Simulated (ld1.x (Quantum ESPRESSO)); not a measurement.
**Pseudopotential generation for thulium: ultrasoft, PBEsol**

Task: generate the file, and judge it by its errors in other configurations, its logarithmic derivatives, its ghosts and its cutoff.

The numbers are computed with ld1.x (Quantum ESPRESSO) 7.5 (PBEsol, scalar-relativistic, spin-unpolarised reference atom).

### Step 1. Starting point

Typed settings, in words:

```json
{"element": "thulium (Tm, Z = 69)", "type": "ultrasoft", "frozen core": "[Kr] 4d10", "valence charge": "23", "reference configuration": "4f13 5s2 5p6 5d0 6s2 6p0", "partial waves": "5s (bound): rcut 1.85, rcutus 2.30 bohr; 6s (bound): rcut 1.85, rcutus 2.30 bohr; 5p (bound): rcut 1.95, rcutus 2.25 bohr; 6p (bound, empty): rcut 1.95, rcutus 2.25 bohr; 5d (bound, empty): rcut 3.10, rcutus 3.65 bohr; 5d channel at 0.25 Ry: rcut 3.10, rcutus 3.65 bohr; 4f (bound): rcut 0.85, rcutus 1.20 bohr; 4f channel at 1.25 Ry: rcut 0.85, rcutus 1.20 bohr", "local potential": "all-electron potential smoothed inside 3.10 bohr (lloc = -1)", "core correction": "Bessel-smoothed model core inside 1.10 bohr", "augmentation charge": "PSQ, inside the norm-conserving radii"}
```

The nodes and maxima of the atom's own shells, from an earlier all-electron run, set the scale for the radii.

All-electron outer shells of the reference configuration (PBEsol, scalar-relativistic, ld1.x):

```csv
shell,level (eV),outermost node (bohr),outermost maximum (bohr)
4p,-325.97,0.26,0.49
4d,-171.48,0.24,0.50
5s,-53.42,0.59,1.10
5p,-26.94,0.64,1.26
6s,-3.89,1.49,3.33
4f,-3.14,–,0.50
6p,-1.10,1.84,4.67
5d,-0.80,0.72,2.10
```

### Step 2. Generating the potential

The input, Tm.in:

```
 &input
   title='Tm', zed=69., rel=1, dft='PBESOL', iswitch=3,
   config='[Xe] 4f13 5d0 6s2 6p0',
   nld=4, rlderiv=3.95, eminld=-6.0, emaxld=5.0, deld=0.02
 /
 &inputp
   pseudotype=3, tm=.true., lloc=-1, rcloc=3.10,
   nlcc=.true., new_core_ps=.true., rcore=1.10,
   which_augfun='PSQ', rmatch_augfun_nc=.true.,
   file_pseudopw='Tm.UPF', file_wfcaegen='ae.wfc', file_wfcncgen='nc.wfc', file_beta='beta', file_chi='chi', file_wfcusgen='us.wfc'
 /
8
5S  1  0   2.00   0.00  1.85  2.30  0.0
6S  2  0   2.00   0.00  1.85  2.30  0.0
5P  2  1   6.00   0.00  1.95  2.25  0.0
6P  3  1   0.00   0.00  1.95  2.25  0.0
5D  3  2   0.00   0.00  3.10  3.65  0.0
5D  3  2   0.00   0.25  3.10  3.65  0.0
4F  4  3  13.00   0.00  0.85  1.20  0.0
4F  4  3   0.00   1.25  0.85  1.20  0.0
 &test
   configts(1)='4f13 5s2 5p6 5d0 6s2 6p0'
 /
```

Command:

```bash
$ ld1.x < Tm.in > Tm.out
```

Output in Tm.out (without the banner and most projector matrices):

```text
     Program LD1 v.7.5
     --------------------------- All-electron run ----------------------------

     Tm
     scalar relativistic calculation

     atomic number is 69.00
     dft =PBESOL   lsd =0 sic =0 latt =0  beta=0.20 tr2=1.0E-14
     Exchange-correlation= PBESOL
                           (   1   4  10   8   0   0   0)
     mesh =1269 r(mesh) = 101.07810 a.u. xmin = -7.00 dx = 0.01250
     1 Ry =  13.60569312 eV, c = 137.03599908

     n l     nl                  e(Ry)          e(Ha)          e(eV)
     1 0     1S 1( 2.00)     -4356.1639     -2178.0819    -59268.6290
     2 0     2S 1( 2.00)      -734.9716      -367.4858     -9999.7985
     2 1     2P 1( 6.00)      -648.9680      -324.4840     -8829.6601
     3 0     3S 1( 2.00)      -165.1639       -82.5819     -2247.1691
     3 1     3P 1( 6.00)      -139.1267       -69.5634     -1892.9157
     4 0     4S 1( 2.00)       -32.5141       -16.2571      -442.3770
     4 1     4P 1( 6.00)       -23.9586       -11.9793      -325.9733
     3 2     3D 1(10.00)      -106.9820       -53.4910     -1455.5644
     5 0     5S 1( 2.00)        -3.9264        -1.9632       -53.4213
     5 1     5P 1( 6.00)        -1.9798        -0.9899       -26.9362
     4 2     4D 1(10.00)       -12.6034        -6.3017      -171.4787
     4 3     4F 1(13.00)        -0.2306        -0.1153        -3.1375
     5 2     5D 1( 0.00)        -0.0590        -0.0295        -0.8029
     6 0     6S 1( 2.00)        -0.2860        -0.1430        -3.8919
     6 1     6P 1( 0.00)        -0.0808        -0.0404        -1.0987

     final scf error:  2.8E-15 reached in  34 iterations

     Etot =  -27126.386792 Ry,  -13563.193396 Ha, -369073.294224 eV

     Ekin =   29486.387552 Ry,   14743.193776 Ha,  401182.740335 eV
     Encl =  -66686.233853 Ry,  -33343.116926 Ha, -907312.433327 eV
     Eh   =   10635.161712 Ry,    5317.580856 Ha,  144698.746561 eV
     Exc  =    -561.702202 Ry,    -280.851101 Ha,   -7642.347793 eV

     normalization and overlap integrals

     s(1S/1S) =  1.000000  <r> =   0.0200  <r2> =    0.0005  r(max) =   0.0126
     s(2S/2S) =  1.000000  <r> =   0.0849  <r2> =    0.0085  r(max) =   0.0718
     s(2P/2P) =  1.000000  <r> =   0.0754  <r2> =    0.0069  r(max) =   0.0588
     s(3S/3S) =  1.000000  <r> =   0.2210  <r2> =    0.0558  r(max) =   0.2026
     s(3P/3P) =  1.000000  <r> =   0.2204  <r2> =    0.0563  r(max) =   0.2001
     s(4S/4S) =  1.000000  <r> =   0.4979  <r2> =    0.2800  r(max) =   0.4623
     s(4P/4P) =  1.000000  <r> =   0.5286  <r2> =    0.3180  r(max) =   0.4860
     s(3D/3D) =  1.000000  <r> =   0.1999  <r2> =    0.0469  r(max) =   0.1638
     s(5S/5S) =  1.000000  <r> =   1.2301  <r2> =    1.7066  r(max) =   1.0952
     s(5P/5P) =  1.000000  <r> =   1.4734  <r2> =    2.4817  r(max) =   1.2566
     s(4D/4D) =  1.000000  <r> =   0.5718  <r2> =    0.3798  r(max) =   0.4983
     s(4F/4F) =  1.000001  <r> =   0.8111  <r2> =    0.9287  r(max) =   0.4983
     s(5D/5D) =  1.000000  <r> =   3.7196  <r2> =   18.3534  r(max) =   2.0978
     s(6S/6S) =  1.000000  <r> =   3.9540  <r2> =   17.8552  r(max) =   3.3314
     s(6P/6P) =  1.000000  <r> =   5.8078  <r2> =   39.2421  r(max) =   4.6688

     ------------------------ End of All-electron run ------------------------

     --------------------- Generating US pseudopotential ---------------------

      Generating local potential from pseudized AE potential:
      Matching radius rcloc =   3.1000

      Local pseudo, rcloc= 3.130 Estimated cut-off energy=     2.44 Ry

      Computing core charge for nlcc:

       r > 1.11 : true rho core
      Core charge pseudized with two Bessel functions
      Integrated core pseudo-charge :   9.11
      Wfc-us  5S rcutus= 2.318  Estimated cut-off energy=    10.63 Ry
      Wfc-us  6S rcutus= 2.318  Estimated cut-off energy=    21.67 Ry
      Wfc-us  5P rcutus= 2.261  Estimated cut-off energy=    16.54 Ry
      Wfc-us  6P rcutus= 2.261  Estimated cut-off energy=    30.21 Ry
      Wfc-us  5D rcutus= 3.636  Estimated cut-off energy=     8.57 Ry
      Wfc-us  5D rcutus= 3.636  Estimated cut-off energy=    11.48 Ry
      Wfc-us  4F rcutus= 1.210  Estimated cut-off energy=   108.31 Ry
      Wfc-us  4F rcutus= 1.210  Estimated cut-off energy=   149.34 Ry

     Q pseudized with Bessel functions
     Expected ecutrho=     771.3429 due to l1=  3   l2=  3

     ------------------- End of pseudopotential generation -------------------

     [... the all-electron block is printed once more ...]


     Computing logarithmic derivative in   3.94387
     Computing logarithmic derivative in   3.94387
     Computing the partial wave expansion
     R is outside the sphere for l=    0 j= 0.00
     R is outside the sphere for l=    0 j= 0.00
     R is outside the sphere for l=    1 j= 0.00
     R is outside the sphere for l=    1 j= 0.00
     R is outside the sphere for l=    2 j= 0.00
     R is outside the sphere for l=    2 j= 0.00
     R is outside the sphere for l=    3 j= 0.00
     R is outside the sphere for l=    3 j= 0.00

     ---------------------- Testing the pseudopotential ----------------------

     Tm
     scalar relativistic calculation

     atomic number is 69.00   valence charge is 23.00
     dft =PBESOL   lsd =0 sic =0 latt =0  beta=0.20 tr2=1.0E-14
     mesh =1269 r(mesh) = 101.07810 xmin = -7.00 dx = 0.01250

     n l     nl             e AE (Ry)        e PS (Ry)    De AE-PS (Ry)
     4 3     4F   1(13.00)       -0.23060       -0.23057       -0.00004
     1 0     5S   1( 2.00)       -3.92639       -3.92637       -0.00003
     2 1     5P   1( 6.00)       -1.97978       -1.97975       -0.00002
     3 2     5D   1( 0.00)       -0.05901       -0.05900       -0.00001
     2 0     6S   1( 2.00)       -0.28605       -0.28604       -0.00000
     3 1     6P   1( 0.00)       -0.08075       -0.08075       -0.00000

     eps = 3.4E-15  iter = 15

     Etot =  -27126.386792 Ry,  -13563.193396 Ha, -369073.294224 eV
     Etotps =  -467.191072 Ry,    -233.595536 Ha,   -6356.458350 eV

     Ekin =     119.067688 Ry,      59.533844 Ha,    1619.998428 eV
     Encl =    -856.650022 Ry,    -428.325011 Ha,  -11655.317311 eV
     Ehrt =     430.822083 Ry,     215.411042 Ha,    5861.633056 eV
     Ecxc =     -73.798623 Ry,     -36.899312 Ha,   -1004.081423 eV
     (Ecc =     -21.171044 Ry,     -10.585522 Ha,    -288.046729 eV)
     Epseu=     -86.632198 Ry,     -43.316099 Ha,   -1178.691100 eV

     ---------------------- End of pseudopotential test ----------------------
```

Wall time 1.8 s (1 thread of Neoverse-V2, shared host). (Generation and the later configuration tests together.)

Partial waves on a coarse radial grid (AE all-electron, PS pseudo):

```
r (bohr)   4f AE   4f PS    5d AE   5d PS
   0.182  0.4295  0.0091   0.0804  0.0007
   0.365  1.0324  0.1149  -0.1682  0.0053
   0.548  1.1222  0.3849  -0.1459  0.0173
   0.730  0.9867  0.6692   0.0123  0.0389
   0.912  0.8139  0.7584   0.1733  0.0712
   1.095  0.6588  0.6585   0.2997  0.1138
   1.277  0.5330  0.5330   0.3877  0.1643
   1.460  0.4326  0.4326   0.4455  0.2203
   1.642  0.3539  0.3539   0.4803  0.2772
   1.825  0.2913  0.2913   0.4992  0.3319
   2.007  0.2419  0.2419   0.5069  0.3799
   2.190  0.2022  0.2022   0.5073  0.4192
   2.372  0.1704  0.1704   0.5028  0.4476
   2.555  0.1446  0.1446   0.4954  0.4650
   2.738  0.1235  0.1235   0.4862  0.4723
   2.920  0.1063  0.1063   0.4760  0.4712
   3.102  0.0921  0.0921   0.4652  0.4643
   3.285  0.0801  0.0801   0.4537  0.4538
   3.468  0.0700  0.0700   0.4419  0.4419
   3.650  0.0614  0.0614   0.4296  0.4296
   3.832  0.0541  0.0541   0.4171  0.4171
   4.015  0.0478  0.0478   0.4042  0.4042
   4.198  0.0423  0.0423   0.3911  0.3911
   4.380  0.0375  0.0375   0.3778  0.3778
   4.562  0.0334  0.0334   0.3644  0.3644
   4.745  0.0297  0.0297   0.3509  0.3509
```

### Step 3. Testing the new file in other configurations

The input, Tm.test.in:

```
 &input
   title='Tm', zed=69., rel=1, dft='PBESOL', iswitch=2,
   config='[Xe] 4f13 5d0 6s2 6p0'
 /
 &test
   file_pseudo='Tm.UPF', nconf=8,
   configts(1)='4f13 5s2 5p6 5d0 6s2 6p0',
   configts(2)='4f13 5s2 5p6 5d0 6s1 6p0',
   configts(3)='4f13 5s2 5p6 5d0 6s0 6p0',
   configts(4)='4f12 5s2 5p6 5d0 6s0 6p0',
   configts(5)='4f12 5s2 5p6 5d0 6s2 6p0',
   configts(6)='4f14 5s2 5p6 5d0 6s0 6p0',
   configts(7)='4f13 5s2 5p6 5d0 6s1 6p1',
   configts(8)='4f13 5s2 5p6 5d0 6s1.5 6p0'
 /
```

Command:

```bash
$ ld1.x < Tm.test.in > Tm.test.out
```

Tm.test.out, the pseudopotential blocks, each with the warnings that came before it:

```text
     ---------------------- Testing the pseudopotential ----------------------

     Tm
     scalar relativistic calculation

     atomic number is 69.00   valence charge is 23.00
     dft =PBESOL   lsd =0 sic =0 latt =0  beta=0.20 tr2=1.0E-14
     mesh =1269 r(mesh) = 101.07810 xmin = -7.00 dx = 0.01250

     n l     nl             e AE (Ry)        e PS (Ry)    De AE-PS (Ry)
     4 3     4F   1(13.00)       -0.23060       -0.23057       -0.00004
     1 0     5S   1( 2.00)       -3.92639       -3.92637       -0.00003
     2 1     5P   1( 6.00)       -1.97978       -1.97975       -0.00002
     3 2     5D   1( 0.00)       -0.05901       -0.05900       -0.00001
     2 0     6S   1( 2.00)       -0.28605       -0.28604       -0.00000
     3 1     6P   1( 0.00)       -0.08075       -0.08075       -0.00000

     eps = 3.5E-15  iter = 15

     Etot =  -27126.386792 Ry,  -13563.193396 Ha, -369073.294222 eV
     Etotps =  -467.191068 Ry,    -233.595534 Ha,   -6356.458305 eV

     Ekin =     119.067691 Ry,      59.533846 Ha,    1619.998467 eV
     Encl =    -856.650021 Ry,    -428.325011 Ha,  -11655.317302 eV
     Ehrt =     430.822083 Ry,     215.411041 Ha,    5861.633047 eV
     Ecxc =     -73.798623 Ry,     -36.899312 Ha,   -1004.081423 eV
     (Ecc =     -21.171044 Ry,     -10.585522 Ha,    -288.046729 eV)
     Epseu=     -86.632198 Ry,     -43.316099 Ha,   -1178.691095 eV

     ---------------------- End of pseudopotential test ----------------------

     ---------------------- Testing the pseudopotential ----------------------

     Tm
     scalar relativistic calculation

     atomic number is 69.00   valence charge is 23.00
     dft =PBESOL   lsd =0 sic =0 latt =0  beta=0.20 tr2=1.0E-14
     mesh =1269 r(mesh) = 101.07810 xmin = -7.00 dx = 0.01250

     n l     nl             e AE (Ry)        e PS (Ry)    De AE-PS (Ry)
     4 3     4F   1(13.00)       -0.72063       -0.72083        0.00019
     1 0     5S   1( 2.00)       -4.42226       -4.42134       -0.00092
     2 1     5P   1( 6.00)       -2.47462       -2.47358       -0.00104
     3 2     5D   1( 0.00)       -0.48335       -0.48284       -0.00051
     2 0     6S   1( 1.00)       -0.67266       -0.67249       -0.00017
     3 1     6P   1( 0.00)       -0.40139       -0.40149        0.00011

     eps = 8.7E-15  iter = 10

     Etot =  -27125.911259 Ry,  -13562.955630 Ha, -369066.824272 eV
     Etotps =  -466.715452 Ry,    -233.357726 Ha,   -6349.987209 eV
     dEtot_ae =       0.475533 Ry
     dEtot_ps =       0.475617 Ry,   Delta E=      -0.000084 Ry

     Ekin =     118.121804 Ry,      59.060902 Ha,    1607.129013 eV
     Encl =    -845.294248 Ry,    -422.647124 Ha,  -11500.814138 eV
     Ehrt =     419.822390 Ry,     209.911195 Ha,    5711.974603 eV
     Ecxc =     -73.507944 Ry,     -36.753972 Ha,   -1000.126535 eV
     (Ecc =     -21.171044 Ry,     -10.585522 Ha,    -288.046729 eV)
     Epseu=     -85.857453 Ry,     -42.928726 Ha,   -1168.150153 eV

     ---------------------- End of pseudopotential test ----------------------

     Warning: n=1, l=0 expected 0 nodes, found 1
     ---------------------- Testing the pseudopotential ----------------------

     Tm
     scalar relativistic calculation

     atomic number is 69.00   valence charge is 23.00
     dft =PBESOL   lsd =0 sic =0 latt =0  beta=0.20 tr2=1.0E-14
     mesh =1269 r(mesh) = 101.07810 xmin = -7.00 dx = 0.01250

     n l     nl             e AE (Ry)        e PS (Ry)    De AE-PS (Ry)
     4 3     4F   1(13.00)       -1.29225       -1.29411        0.00186
     1 0     5S   1( 2.00)       -5.00173       -4.99936       -0.00237
     2 1     5P   1( 6.00)       -3.04993       -3.04721       -0.00272
     3 2     5D   1( 0.00)       -0.98175       -0.97994       -0.00181
     2 0     6S   1( 0.00)       -1.09336       -1.09286       -0.00050
     3 1     6P   1( 0.00)       -0.75031       -0.75063        0.00032

     eps = 8.6E-15  iter =  9

     Etot =  -27125.030639 Ry,  -13562.515320 Ha, -369054.842832 eV
     Etotps =  -465.834787 Ry,    -232.917394 Ha,   -6338.005163 eV
     dEtot_ae =       1.356152 Ry
     dEtot_ps =       1.356281 Ry,   Delta E=      -0.000129 Ry

     Ekin =     116.125889 Ry,      58.062945 Ha,    1579.973210 eV
     Encl =    -832.015406 Ry,    -416.007703 Ha,  -11320.146281 eV
     Ehrt =     407.470035 Ry,     203.735017 Ha,    5543.912250 eV
     Ecxc =     -73.213837 Ry,     -36.606918 Ha,    -996.124995 eV
     (Ecc =     -21.171044 Ry,     -10.585522 Ha,    -288.046729 eV)
     Epseu=     -84.201469 Ry,     -42.100734 Ha,   -1145.619346 eV

     ---------------------- End of pseudopotential test ----------------------
```

5 tests gave no usable energy difference (4f12 5s2 5p6 5d0 6s0 6p0; 4f12 5s2 5p6 5d0 6s2 6p0; 4f14 5s2 5p6 5d0 6s0 6p0; 4f13 5s2 5p6 5d0 6s1 6p1; others); the test run stopped with "negative rho".

Excitation and ionisation energies from 4f13 5s2 5p6 5d0 6s2 6p0, with the error of the potential. A star marks tests that logged a warning.

| valence configuration | charge | ΔE all-electron (eV) | error AE − PS (meV) |
| --- | --- | --- | --- |
| 4f13 5s2 5p6 5d0 6s1 6p0 | +1 | 6.470 | -1.1 |
| 4f13 5s2 5p6 5d0 6s0 6p0 * | +2 | 18.451 | -1.8 |

### Step 4. Scattering by logarithmic derivatives

Taken from the files of the generation run. The phase is arctan(r·u′/u) with u = r·R, unwrapped, with energies in Ry. A pole is an energy at which the radial function vanishes at the test radius. The pseudo phase is shifted by a multiple of π to meet the all-electron one at the reference energy. Levels narrower than the energy grid can be missing from the poles. The last column is the largest difference on the grid between −1 and +1 Ry.

```tsv
channel	radius (bohr)	reference (Ry)	poles AE	poles PS	window around the reference with phases within 0.05 rad (Ry)	largest difference near zero (rad)
s	3.94	-0.29	-3.93, 0.44, 4.16	-3.93, 0.44, 4.07	the whole range	0.000
p	3.94	-0.08	-1.97, 1.21	-1.97, 1.22	below 2.8	0.000
d	3.94	-0.06	0.22, 2.73	0.22, 2.85	below 3.7	0.001
f	3.94	-0.23	-0.23, 2.01	-0.23, 2.01	below 3.0	0.001
```

Phases (rad) along the scan:

```csv
E (Ry),f AE,f PS,d AE,d PS
-6.00,1.471,1.471,1.467,1.467
-5.48,1.466,1.466,1.462,1.462
-4.96,1.461,1.461,1.456,1.456
-4.44,1.456,1.456,1.450,1.450
-3.92,1.449,1.449,1.442,1.442
-3.40,1.441,1.441,1.432,1.433
-2.88,1.431,1.431,1.420,1.420
-2.36,1.419,1.419,1.404,1.404
-1.84,1.403,1.403,1.381,1.381
-1.32,1.380,1.380,1.345,1.345
-0.80,1.345,1.345,1.271,1.271
-0.28,1.248,1.249,0.922,0.922
0.24,-1.981,-1.981,-1.591,-1.591
0.76,-2.622,-2.621,-1.940,-1.940
1.28,-4.342,-4.342,-3.459,-3.424
1.80,-4.655,-4.654,-4.479,-4.466
2.32,-4.787,-4.785,-4.647,-4.635
2.84,-4.961,-4.945,-4.728,-4.712
3.36,-6.253,-5.853,-4.796,-4.768
3.88,-7.615,-7.550,-4.898,-4.829
4.40,-7.770,-7.740,-5.252,-4.929
4.92,-7.836,-7.812,-7.304,-5.249
```

### Step 5. Plane-wave convergence, by spherical Bessel functions

This step uses the generator's waves and projectors in a separate script. Basis: spherical Bessel functions vanishing at 20 bohr, q² up to the cutoff; potential fixed at the reference.

All-electron valence levels (Ry): 5s -3.9264, 6s -0.2861, 5p -1.9798, 6p -0.0808, 5d -0.0590, 4f -0.2306. The lowest levels of each channel (Ry) by cutoff; the last column sums, over occupied levels, occupation times the distance from the level at 400 Ry. A positive value at high cutoff is not a bound level.

| cutoff (Ry) | s #1 | s #2 | p #1 | p #2 | d #1 | f #1 | Σ f·Δε (mRy) |
| --- | --- | --- | --- | --- | --- | --- | --- |
| 8 | -3.9191 | -0.2404 | -1.9193 | -0.0638 | -0.0589 | 0.0987 | 4750.6 |
| 18 | -3.9263 | -0.2855 | -1.9794 | -0.0772 | -0.0590 | 0.0987 | 4285.2 |
| 30 | -3.9264 | -0.2860 | -1.9797 | -0.0806 | -0.0590 | 0.0987 | 4281.5 |
| 50 | -3.9264 | -0.2861 | -1.9798 | -0.0807 | -0.0590 | 0.0985 | 4278.2 |
| 80 | -3.9264 | -0.2861 | -1.9798 | -0.0807 | -0.0590 | -0.2179 | 165.0 |
| 120 | -3.9264 | -0.2861 | -1.9798 | -0.0807 | -0.0590 | -0.2293 | 17.7 |
| 140 | -3.9264 | -0.2861 | -1.9798 | -0.0807 | -0.0590 | -0.2301 | 6.1 |
| 180 | -3.9264 | -0.2861 | -1.9798 | -0.0807 | -0.0590 | -0.2304 | 2.5 |
| 230 | -3.9264 | -0.2861 | -1.9798 | -0.0807 | -0.0590 | -0.2306 | 0.5 |
| 300 | -3.9264 | -0.2861 | -1.9798 | -0.0807 | -0.0590 | -0.2306 | 0.1 |
| 400 | -3.9264 | -0.2861 | -1.9798 | -0.0807 | -0.0590 | -0.2306 | 0.0 |

The sum stays within 10 mRy from 140 Ry and within 1 mRy from 230 Ry. The sum leaves out empty levels, which can need more. Ghost test: no level below the all-electron spectrum of its channel (s, p, d, f tested).

### Step 6. Summary of results

| quantity | value |
| --- | --- |
| cutoffs for 10 and 1 mRy, occupied levels | 140 Ry and 230 Ry |
| bound ghosts | none found |
| largest test error (AE − PS) | -1.8 meV, for 4f13 5s2 5p6 5d0 6s0 6p0 (this test logged a warning) (5 tests unsolved) |
| largest phase difference near zero energy, channels read | 0.001 rad |
| lowest eigenvalue of the overlap (Bessel basis) | 0.114 (s) |
| density cutoff estimated by the generator | 771 Ry |

**Reading.** By total energies transferability is very good where solved: the largest error is 1.8 meV on 18.5 eV, for 4f13 5s2 5p6 5d0 6s0 6p0. The test run broke off, so later configurations gave nothing; the verdict rests on few tests. The potential is very hard: the looser tolerance needs 140 Ry. The slowest occupied level is 4f: taken alone it needs 140 Ry to come within 1 mRy, against 18 Ry for 6s. No bound ghost shows below the valence levels. 
